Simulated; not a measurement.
**LiSe: a short molecular-dynamics run**

A trajectory of LiSe, a partly substituted structure with 16 atoms that was not relaxed first: 30 steps of 0.5 fs under a Langevin thermostat and barostat at 2000 K and 10 GPa.

Method: DFT PBE, plane waves, PAW, scalar-relativistic, no spin polarisation.

**1. The system as given**

The cell holds 16 atoms (Li8Se8): a = 7.499 Å, b = 8.124 Å, c = 6.333 Å, α = 89.50°, β = 89.63°, γ = 88.52°.

Structure file:

```cif
data_structure
_symmetry_space_group_name_H-M 'P 1'
_symmetry_Int_Tables_number 1
_cell_length_a 7.4990
_cell_length_b 8.1242
_cell_length_c 6.3327
_cell_angle_alpha 89.498
_cell_angle_beta 89.626
_cell_angle_gamma 88.519
_cell_volume 385.66
loop_
_atom_site_label
_atom_site_type_symbol
_atom_site_fract_x
_atom_site_fract_y
_atom_site_fract_z
_atom_site_occupancy
Li1 Li 0.13564 0.15281 0.43648 1
Li2 Li 0.63528 0.36229 0.44698 1
Li3 Li 0.88970 0.13011 0.99068 1
Li4 Li 0.90884 0.86194 0.47152 1
Li5 Li 0.13423 0.90172 0.00387 1
Li6 Li 0.35069 0.64612 0.45965 1
Li7 Li 0.38034 0.33916 0.94063 1
Li8 Li 0.60591 0.63454 0.95692 1
Se1 Se 0.19037 0.85935 0.32563 1
Se2 Se 0.66881 0.64964 0.31699 1
Se3 Se 0.84473 0.85564 0.83922 1
Se4 Se 0.85679 0.15674 0.33113 1
Se5 Se 0.18274 0.13387 0.87670 1
Se6 Se 0.33715 0.34621 0.34268 1
Se7 Se 0.32036 0.60625 0.77842 1
Se8 Se 0.68458 0.33524 0.83780 1
```

**2. The run**

File input.yaml:

```yaml
crystal:
  lattice:
    - [7.498343, 0.096781, 0.024078]
    - [0.105038, 8.123457, 0.03519]
    - [0.020644, 0.027801, 6.332584]
  atoms:
    - { symbol: Li, position: [0.135641, 0.152814, 0.43648] }
    - { symbol: Li, position: [0.635275, 0.362289, 0.446976] }
    - { symbol: Li, position: [0.889705, 0.130108, 0.990682] }
    - { symbol: Li, position: [0.908838, 0.861935, 0.471521] }
    - { symbol: Li, position: [0.134235, 0.901715, 0.003866] }
    - { symbol: Li, position: [0.350686, 0.64612, 0.459655] }
    - { symbol: Li, position: [0.380343, 0.339159, 0.940634] }
    - { symbol: Li, position: [0.605914, 0.634543, 0.956916] }
    - { symbol: Se, position: [0.190368, 0.859352, 0.325632] }
    - { symbol: Se, position: [0.668811, 0.649637, 0.316993] }
    - { symbol: Se, position: [0.844731, 0.855642, 0.839223] }
    - { symbol: Se, position: [0.856786, 0.156737, 0.331126] }
    - { symbol: Se, position: [0.182745, 0.133869, 0.8767] }
    - { symbol: Se, position: [0.337153, 0.346206, 0.342683] }
    - { symbol: Se, position: [0.320364, 0.606255, 0.77842] }
    - { symbol: Se, position: [0.684582, 0.335236, 0.837797] }
kpoints:
  mp_grid: { grid: [2, 2, 3] }
magnetization:
  spin_polarized: false
scf:
  occupations: { method: cold, width: 0.15 }
hamiltonian:
  pseudopotentials: { kind: paw }
  xc: pbe
basis:
  ecutwfc: 420
md:
  timestep: 0.5
  n_steps: 30
  ensemble: npt_langevin
  temperature: 2000.0
  initial_velocities: maxwell_boltzmann
  seed: 784537
  pressure: 10.0
```

The run is started by

```bash
$ dft run input.yaml --threads 2 --pin off --max-ram 2560MiB --backend cpu --events-out ev --progress --plain --runs-dir out
```

Output, shortened:

```text
Warning: md: disabling space-group detection — thermal motion breaks the input geometry's symmetry, so no spatial operation reduces the k-mesh or symmetrises the density; time reversal is kept, so that k and −k are solved as one point where they differ and the mesh holds both, and exact [...]
Warning: RAYON_NUM_THREADS=2 ignored (pool sized by the plan → 2); use --threads N
[...]
Pseudopotentials: kind: paw
Pseudopotential: Li, paw, valence charge 3, recommended cutoff 420 eV (normal), Li.paw
Pseudopotential: Se, paw, valence charge 16, recommended cutoff 420 eV (normal), Se.paw
Functional definition: PBE
[...]
Crystal: 16 atoms, lattice volume = 385.658 Å³
Basis set: ecut = 420 eV (smoothed over ±3.0 %; plane waves to 437.0 eV, density to 1747.9 eV), 7997 PW (Γ), exchange–correlation on 108×120×90 points (8 copies of the dense FFT grid, shifted against one another)
Bands: 92, of which v1, the nominal top of the filled ones, is band 76 counted from 1 (75 counted from 0)
Symmetry: 1 space group operations
k-points: 8 of 12 (time reversal used)
[...]
SCF iter   1: F=—  HF=-45394.169702 eV  |F-HF|=—  |Δ(HF+E_count)|=         —  Δρ=3.56e-3  dr2=7.80e-2  ethr=1.77e-3  ⟨swp⟩=7.4  Hψ=2882  notcnv=0  defer=35
[...]
md step     0: t =     0.00 fs  T =  1875.0 K  F+E_penalty+E_count = -45394.15058966 eV  E_kin = 3.877800 eV  conserved = -45367.22824482 eV  P_inst = 5.1791 GPa  V = 385.6577 Å³  selection 1  (10 SCF iters)
[...]
md step     1: t =     0.50 fs  T =  1829.2 K  F+E_penalty+E_count = -45394.13299847 eV  E_kin = 3.783136 eV  conserved = -45367.22827020 eV  P_inst = 5.1667 GPa  V = 385.6665 Å³  selection 1  (9 SCF iters)
[...]
SCF iter   7: F=—  HF=-45394.114414 eV  |F-HF|=—  |Δ(HF+E_count)|=   1.82e-5  S|Δr|=    0.00e0  Δρ=7.75e-6  dr2=5.81e-7  ethr=1.58e-9  ⟨swp⟩=2.0  Hψ=916  notcnv=0
```

**3. More of the same log**

Output, continued, shortened:

```text
SCF iter   8: F=—  HF=-45394.114414 eV  |F-HF|=—  |Δ(HF+E_count)|=   2.22e-8  S|Δr|=    0.00e0  Δρ=2.96e-6  dr2=5.93e-8  ethr=3.82e-10  ⟨swp⟩=2.1  Hψ=1244  notcnv=0
[...]
md step     2: t =     1.00 fs  T =  1769.8 K  F+E_penalty+E_count = -45394.11441399 eV  E_kin = 3.660174 eV  conserved = -45367.22815772 eV  P_inst = 5.1474 GPa  V = 385.6585 Å³  selection 1  (9 SCF iters)
[...]
md step     9: t =     4.50 fs  T =  1529.6 K  F+E_penalty+E_count = -45394.00929179 eV  E_kin = 3.163475 eV  conserved = -45367.22774321 eV  P_inst = 5.1077 GPa  V = 385.2579 Å³  selection 1  (6 SCF iters)
[...]
md step    16: t =     8.00 fs  T =  1640.1 K  F+E_penalty+E_count = -45394.08907006 eV  E_kin = 3.391961 eV  conserved = -45367.22783325 eV  P_inst = 5.1509 GPa  V = 384.3735 Å³  selection 1  (7 SCF iters)
[...]
  atom   4  Li    -0.02807640     0.27524849    -0.17015206
  atom   5  Li     1.01243754    -1.81023592     0.39401201
  atom   6  Li    -0.54487207     0.10580435    -1.09092403
  atom   7  Li    -0.07641502     0.36257565    -0.03523622
  atom   8  Li     0.24726723    -0.18172540     0.14050381
[...]
--- Stress (GPa, compression-positive) ---
        6.700502       2.558600       0.568791
        2.558599       3.045644       0.126950
        0.568789       0.126951       2.991684
  P = ⅓ Tr σ = 4.2459 GPa (42.459 kbar)
--- MD trajectory: 30 steps, t = 0.0 → 15.0 fs ---
  final state: T = 1737.2 K   F+E_penalty+E_count = -45394.39910564 eV   E_kin = 3.592797 eV
  conserved energy: peak-to-peak 5.372e-4 eV (3.357e-5 eV/atom) over 15.0 fs
  cell: V = 379.9808 Å³ at the end; means of 31 rows, the approach among them: V = 383.9006 Å³, P_inst = 5.1587 GPa
  mean static stress (GPa): xx 5.2026  yy 3.3447  zz 4.0328  yz -1.2812  xz 0.1088  xy 1.9020
  the result is of one more SCF, on plane waves selected at the last cell: its energy does not rank with the rows'
```

Run time: 11 min. Hardware: 2 threads of Arm Neoverse N1, shared host; peak memory 1.1 GiB.

**4. What the atoms did**

The trajectory, every 2 steps (energies from step 0); msd is the mean square displacement from the start, the centre of mass held:

| time (fs) | T (K) | potential energy change (meV/atom) | conserved energy change (meV/atom) | volume (Å³/atom) | pressure (GPa) | msd Li (Å²) | msd Se (Å²) |
| --- | --- | --- | --- | --- | --- | --- | --- |
| 0.0 | 1875 | 0.0 | 0.00 | 24.10 | 5.2 | 0.000 | 0.000 |
| 1.0 | 1770 | 2.3 | 0.01 | 24.10 | 5.1 | 0.001 | 0.000 |
| 2.0 | 1600 | 4.9 | 0.01 | 24.10 | 5.1 | 0.002 | 0.000 |
| 3.0 | 1597 | 7.5 | 0.02 | 24.09 | 5.1 | 0.005 | 0.001 |
| 4.0 | 1558 | 8.8 | 0.03 | 24.08 | 5.1 | 0.008 | 0.001 |
| 5.0 | 1540 | 8.6 | 0.03 | 24.08 | 5.1 | 0.012 | 0.001 |
| 6.0 | 1575 | 8.1 | 0.03 | 24.06 | 5.1 | 0.017 | 0.002 |
| 7.0 | 1555 | 6.8 | 0.03 | 24.04 | 5.1 | 0.024 | 0.003 |
| 8.0 | 1640 | 3.8 | 0.03 | 24.02 | 5.2 | 0.031 | 0.003 |
| 9.0 | 1772 | 0.7 | 0.02 | 24.00 | 5.2 | 0.039 | 0.004 |
| 10.0 | 1773 | -2.9 | 0.02 | 23.97 | 5.2 | 0.049 | 0.005 |
| 11.0 | 1852 | -6.5 | 0.01 | 23.93 | 5.2 | 0.060 | 0.006 |
| 12.0 | 1627 | -9.7 | 0.01 | 23.89 | 5.1 | 0.072 | 0.007 |
| 13.0 | 1680 | -12.4 | 0.01 | 23.85 | 5.2 | 0.085 | 0.008 |
| 14.0 | 1689 | -14.2 | 0.01 | 23.80 | 5.2 | 0.099 | 0.009 |
| 15.0 | 1737 | -15.5 | 0.01 | 23.75 | 5.3 | 0.113 | 0.011 |

time (fs), T (K) and a bar:
```
      0.0       1875 ##############################
      0.5       1829 ##########################
      1.5       1724 #################
      2.0       1600 ######
      2.5       1577 ####
      3.5       1575 ####
      4.0       1558 ##
      4.5       1530 
      5.0       1540 #
      6.0       1575 ####
      6.5       1647 ##########
      7.0       1555 ##
      8.0       1640 ##########
      8.5       1724 #################
      9.0       1772 #####################
     10.0       1773 #####################
     10.5       1756 ####################
     11.0       1852 ############################
     11.5       1734 ##################
     12.5       1648 ##########
     13.0       1680 #############
     13.5       1692 ##############
     14.5       1712 ################
     15.0       1737 ##################
```

Pair distribution over the second half of the run:

| r (Å) | g Li–Li | g Li–Se |
| --- | --- | --- |
| 0.68 | 0.00 | 0.00 |
| 0.84 | 0.00 | 0.00 |
| 1.00 | 0.00 | 0.00 |
| 1.16 | 0.00 | 0.00 |
| 1.32 | 0.00 | 0.00 |
| 1.48 | 0.00 | 0.00 |
| 1.64 | 0.00 | 0.00 |
| 1.80 | 0.00 | 0.00 |
| 1.96 | 0.00 | 0.64 |
| 2.12 | 0.00 | 2.34 |
| 2.28 | 0.00 | 4.35 |
| 2.44 | 0.80 | 5.02 |
| 2.60 | 0.30 | 2.72 |
| 2.76 | 0.32 | 1.09 |
| 2.92 | 0.52 | 0.06 |
| 3.08 | 0.40 | 0.36 |

First peaks of g(r) (not always the tallest), and, where a minimum follows, the mean number of second-named atoms round a first-named one up to the next minimum:

| pair | peak (Å) | height | minimum (Å) | neighbours |
| --- | --- | --- | --- | --- |
| Li–Se | 2.36 | 6.0 | - | - |

**5. Frames from the trajectory**

Extended XYZ, with forces in eV/Å:

```xyz
16
Lattice="7.497 0.097 0.024 0.105 8.122 0.035 0.021 0.028 6.332" Properties=species:S:1:pos:R:3:forces:R:3 pbc="T T T" time_fs=2.5 T=1577 dE=0.1002
Li    1.061    1.252    2.783    0.522   -0.371    0.646
Li    4.741    3.028    2.877    0.691   -0.026    0.119
Li    6.691    1.141    6.305   -0.545    0.027   -1.171
Li    6.904    7.059    3.029   -0.816   -0.250   -0.185
Li    1.085    7.391    0.009   -0.374   -2.854   -0.259
Li    2.763    5.315    2.940    0.619   -0.024   -2.126
Li    2.904    2.804    6.019   -0.112    0.286    0.135
Li    4.617    5.284    6.040    0.296    0.180   -0.263
Se    1.507    7.001    2.100    0.617    0.408    0.643
Se    5.108    5.349    2.060    0.330    0.349    0.111
Se    6.453    7.052    5.359   -0.365   -0.277    0.427
Se    6.439    1.377    2.107   -1.033    0.066    1.156
Se    1.396    1.114    5.557    0.796    2.360   -1.036
Se    2.570    2.852    2.218   -0.337    0.404   -0.232
Se    2.486    4.983    4.943   -0.467   -0.565    1.944
Se    5.178    2.825    5.328    0.176    0.286    0.089
16
Lattice="7.495 0.097 0.024 0.105 8.120 0.035 0.021 0.028 6.330" Properties=species:S:1:pos:R:3:forces:R:3 pbc="T T T" time_fs=5.0 T=1540 dE=0.1382
Li    1.092    1.233    2.798    0.243   -0.399    0.601
Li    4.670    3.023    2.909    1.071   -0.012    0.148
Li    6.673    1.105    6.299   -0.578    0.113   -1.171
Li    6.869    7.023    3.014   -0.751   -0.202   -0.205
Li    1.065    7.403   -0.034   -0.345   -3.402    0.213
Li    2.820    5.332    2.930    0.579    0.039   -2.093
Li    2.905    2.797    6.068   -0.144    0.311    0.085
Li    4.609    5.329    5.990    0.387    0.153   -0.090
Se    1.492    6.995    2.104    0.526    0.395    0.415
Se    5.124    5.347    2.075    0.376    0.267   -0.078
Se    6.461    7.048    5.354   -0.443   -0.350    0.342
Se    6.429    1.385    2.095   -0.838    0.135    1.250
Se    1.388    1.102    5.558    0.969    2.891   -1.152
Se    2.567    2.850    2.247   -0.652    0.440   -0.296
Se    2.491    4.989    4.928   -0.581   -0.679    1.847
Se    5.171    2.837    5.321    0.180    0.300    0.184
16
Lattice="7.491 0.097 0.024 0.105 8.116 0.035 0.021 0.028 6.327" Properties=species:S:1:pos:R:3:forces:R:3 pbc="T T T" time_fs=7.5 T=1660 dE=0.0863
Li    1.133    1.209    2.821   -0.049   -0.449    0.554
Li    4.606    3.003    2.941    1.454    0.034    0.178
Li    6.640    1.056    6.283   -0.567    0.242   -1.092
Li    6.824    6.989    3.006   -0.626   -0.136   -0.249
Li    1.037    7.378   -0.074   -0.181   -3.441    0.412
Li    2.884    5.342    2.919    0.489    0.104   -2.043
Li    2.906    2.799    6.103   -0.185    0.297    0.062
Li    4.610    5.376    5.940    0.436    0.107    0.023
Se    1.480    6.984    2.111    0.438    0.371    0.294
Se    5.136    5.345    2.087    0.441    0.156   -0.237
Se    6.465    7.042    5.350   -0.582   -0.486    0.223
Se    6.413    1.393    2.081   -0.599    0.186    1.274
Se    1.381    1.094    5.557    1.005    2.939   -1.007
Se    2.561    2.845    2.272   -0.985    0.502   -0.412
Se    2.496    4.994    4.912   -0.686   -0.750    1.735
Se    5.161    2.850    5.310    0.197    0.323    0.285
16
Lattice="7.484 0.097 0.024 0.105 8.108 0.035 0.021 0.028 6.321" Properties=species:S:1:pos:R:3:forces:R:3 pbc="T T T" time_fs=10.0 T=1773 dE=-0.0472
Li    1.175    1.192    2.847   -0.317   -0.549    0.516
Li    4.554    2.968    2.971    1.814    0.088    0.207
Li    6.597    1.011    6.245   -0.530    0.431   -0.831
Li    6.773    6.950    3.004   -0.455   -0.038   -0.290
Li    1.004    7.321   -0.114    0.149   -3.031    0.444
Li    2.956    5.357    2.896    0.300    0.123   -1.811
Li    2.903    2.801    6.135   -0.200    0.288    0.043
Li    4.614    5.423    5.901    0.432    0.039    0.081
Se    1.466    6.966    2.119    0.340    0.372    0.234
Se    5.147    5.344    2.099    0.563    0.013   -0.398
Se    6.467    7.031    5.348   -0.802   -0.685    0.063
Se    6.393    1.402    2.070   -0.374    0.182    1.128
Se    1.374    1.090    5.554    0.918    2.560   -0.702
Se    2.558    2.836    2.295   -1.298    0.620   -0.549
Se    2.504    4.992    4.894   -0.737   -0.790    1.479
Se    5.149    2.858    5.296    0.198    0.375    0.386
16
Lattice="7.474 0.096 0.024 0.105 8.097 0.035 0.021 0.028 6.312" Properties=species:S:1:pos:R:3:forces:R:3 pbc="T T T" time_fs=12.5 T=1648 dE=-0.1785
Li    1.213    1.161    2.877   -0.485   -0.588    0.490
Li    4.516    2.920    2.994    2.080    0.124    0.220
Li    6.537    0.974    6.198   -0.441    0.657   -0.535
Li    6.720    6.904    2.990   -0.254    0.105   -0.246
Li    0.973    7.242   -0.143    0.564   -2.424    0.408
Li    3.026    5.365    2.859   -0.055    0.121   -1.462
Li    2.894    2.798    6.167   -0.179    0.298    0.012
Li    4.625    5.474    5.858    0.360   -0.066    0.113
Se    1.453    6.949    2.123    0.303    0.324    0.243
Se    5.154    5.344    2.109    0.736   -0.170   -0.597
Se    6.464    7.019    5.345   -1.037   -0.908   -0.188
Se    6.371    1.412    2.060   -0.187    0.152    0.935
Se    1.366    1.086    5.548    0.729    1.991   -0.376
Se    2.553    2.821    2.316   -1.583    0.726   -0.640
Se    2.512    4.988    4.875   -0.725   -0.795    1.142
Se    5.134    2.860    5.279    0.174    0.454    0.481
16
Lattice="7.461 0.096 0.024 0.105 8.083 0.035 0.021 0.028 6.301" Properties=species:S:1:pos:R:3:forces:R:3 pbc="T T T" time_fs=15.0 T=1737 dE=-0.2485
Li    1.242    1.115    2.895   -0.555   -0.532    0.477
Li    4.498    2.884    3.019    2.120    0.143    0.116
Li    6.465    0.938    6.165   -0.341    0.876   -0.320
Li    6.673    6.859    2.976   -0.028    0.275   -0.170
Li    0.952    7.143   -0.168    1.012   -1.810    0.394
Li    3.091    5.364    2.817   -0.545    0.106   -1.091
Li    2.864    2.784    6.194   -0.076    0.363   -0.035
Li    4.628    5.531    5.823    0.247   -0.182    0.141
Se    1.445    6.931    2.129    0.294    0.216    0.232
Se    5.158    5.341    2.115    0.977   -0.362   -0.825
Se    6.460    7.006    5.341   -1.244   -1.096   -0.465
Se    6.350    1.419    2.053   -0.064    0.137    0.821
Se    1.355    1.081    5.538    0.452    1.352   -0.113
Se    2.547    2.802    2.336   -1.685    0.782   -0.625
Se    2.521    4.979    4.855   -0.677   -0.797    0.821
Se    5.116    2.859    5.259    0.114    0.530    0.644
```

**6. Summary of results**

| quantity | value |
| --- | --- |
| length | 30 steps of 0.5 fs |
| temperature, first and last step | 1875 and 1737 K |
| temperature, second half | mean 1718 K, from 1627 to 1852 K |
| potential energy, second half | -6 meV/atom from the start |
| largest change of the conserved energy | 0.03 meV/atom |
| volume, first and last step | 24.10 and 23.75 Å³/atom |
| mean square displacement, second half | Li 0.066, Se 0.007 Å² |

In words: Against a set 2000 K the second half averages 1718 K with a spread of 60 K (in equilibrium 16 atoms would scatter by about 408 K, over a far longer run). The conserved energy strays from its start by at most 0.03 meV/atom, under 0.1 % of the mean kinetic energy, so a step of 0.5 fs is short enough over this time. No atom gets farther than 0.43 Å from its start, with the drift of the whole removed, against a typical distance of 2.2 Å between sites at the start. The volume changes by -1.5 % from first to last step, and is still moving at the end, so it is no equilibrium value. A run of 15 fs with 16 atoms shows the motion but fixes no equilibrium value.
